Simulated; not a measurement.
This script for a single point in a Gaussian basis of BFH₄N₂, SMILES NB(N)F with the DFT code, driven from Python holds a mistake.

`bfh4n2_energy.py`
```python
"""Single point of BFH4N2."""

from pathlib import Path
import json

import dft
from ase import Atoms
import numpy as np
import pandas as pd

config = {
    "cutoff": "def2-SVP",
    "functional": "pbe0",
    "dispersion": "d4",
}

atoms = Atoms(["N", "B", "N", "F", "H", "H", "H", "H"], positions=[
    [-0.7941, 0.991, -0.1172],
    [-0.1664, -0.2871, -0.4811],
    [0.8893, -0.8769, 0.3995],
    [-0.4795, -0.9742, -1.6854],
    [-0.6188, 1.6983, -0.917],
    [-0.41, 1.4364, 0.7387],
    [1.0713, -0.2654, 1.2553],
    [0.6004, -1.7792, 0.7514],
])
geometry = dft.Crystal.molecule_from_ase(atoms)

model = (
    geometry.calculation()
    .basis(config["cutoff"])
    .functional(config["functional"], dispersion=config["dispersion"])
    .forces()
    .orbitals()
)
out = model.run(runs_dir="runs")
report = out.report

print("reference energy %16.6f eV" % report["reference_energy_ev"])
print("total energy     %16.6f eV" % report["free_energy_ev"])
print("occupied orbitals outside the frozen core (up, down):", report["n_occupied"], " frozen:", report["n_frozen"], " virtual:", report["n_virtual"])

state = report["mean_field"]["state"]
print(f"mean field: {state['energy']['hartree']:.7f} Ha, <S^2> = {abs(state['spin_squared']):.4f}, stability: {state.get('stability', {}).get('kind')}")

symbols = [site.symbol for site in geometry.cartesian_sites]
print("forces (eV/A)")
for symbol, f in zip(symbols, report["forces_ev_ang"]):
    print(f"  {symbol:2s} {f[0]:9.4f} {f[1]:9.4f} {f[2]:9.4f}")

charges = report["charge_distribution"]
table = pd.DataFrame({"atom": symbols, "mulliken": charges["mulliken_charges_e"], "lowdin": charges["lowdin_charges_e"]})
print(table.round(3).to_string())
print("dipole (e A):", np.round(charges["dipole_moment_e_ang"], 4) + 0.0)

lines = Path(report["orbitals_path"]).read_text().splitlines()
field_of = lambda key: [line.split("=")[1].strip() for line in lines if line.startswith(key)]
orbitals = [(27.211386 * float(e), s, float(n)) for e, s, n in zip(field_of("Ene="), field_of("Spin="), field_of("Occup="))]
homo = max(e for e, _, n in orbitals if n > 0.5)
lumo = min(e for e, _, n in orbitals if n < 0.5)
print(f"HOMO {homo:.3f} eV, LUMO {lumo:.3f} eV, gap {lumo - homo:.3f} eV")
with open("bfh4n2.json", "w") as handle:
    json.dump({k: report[k] for k in ("free_energy_ev", "reference_energy_ev", "n_occupied", "n_virtual")}, handle, indent=1)
```

Output of `python bfh4n2_energy.py`:
```text
Traceback (most recent call last):
  File "bfh4n2_energy.py", line 31, in <module>
    .basis(config["cutoff"])
     ~~~~~^^^^^^^^^^^^^^^^^^
  ...
dft.errors.InputError: .basis: cutoff (an energy: a number in eV, or e.g. 30 * az.Ry) is a number, got 'def2-SVP'
```
(Library frames cut from the traceback.)

What is wrong, and how is it mended?

The fault: the basis name must go under gaussian=. The change:

```diff
--- before
+++ after
@@ -11,3 +11,3 @@
 config = {
-    "cutoff": "def2-SVP",
+    "basis": "def2-SVP",
     "functional": "pbe0",
@@ -30,3 +30,3 @@
     geometry.calculation()
-    .basis(config["cutoff"])
+    .basis(gaussian=config["basis"])
     .functional(config["functional"], dispersion=config["dispersion"])
```

With that change:

`python bfh4n2_energy.py` gives:
```text
reference energy     -6429.696140 eV
total energy         -6429.780325 eV
occupied orbitals outside the frozen core (up, down): [16, 16]  frozen: 0  virtual: [60, 60]
mean field: -236.2869749 Ha, <S^2> = 0.0000, stability: minimum
forces (eV/A)
  N     1.7104    0.8363   -2.1423
  B     0.7606   -0.6151   -0.0806
  N    -1.6238    1.8868    0.5126
  F     0.4309    1.6057    2.5474
  H    -0.9521   -1.3710    1.5871
  H    -0.3445   -0.5771   -0.7494
  H    -0.3309   -1.1386   -1.5801
  H     0.3495   -0.6271   -0.0948
  atom  mulliken  lowdin
0    N    -0.230   0.152
1    B     0.151  -0.586
2    N    -0.231   0.152
3    F    -0.219   0.125
4    H     0.150   0.072
5    H     0.127   0.025
6    H     0.122   0.040
7    H     0.129   0.020
dipole (e A): [0.1368 0.3387 0.5187]
HOMO -7.873 eV, LUMO 0.909 eV, gap 8.782 eV
```

File `bfh4n2.json` afterwards:
```json
{
 "free_energy_ev": -6429.780325290269,
 "reference_energy_ev": -6429.696139516241,
 "n_occupied": [
  16,
  16
 ],
 "n_virtual": [
  60,
  60
 ]
}
```

What to keep in mind:
- Total energies depend on the basis set; only differences at equal settings carry meaning.
- The geometry is a force-field or estimated start, not a minimum of this method, and the basis set is short of its limit.
- The Löwdin charges here are taken after orthogonalising the functions within each atom; they differ from plain Löwdin charges, and their signs can be unphysical.
- Total less reference energy is the dispersion correction.
- Levels such as HOMO and LUMO are orbital energies: with these approximate functionals they aren't the ionisation energy and electron affinity, and their gap isn't the fundamental gap.
- Wall time of the script: 2.9 s on 1 thread of Arm Neoverse V1, with other jobs on the host, peak memory 0.24 GiB.
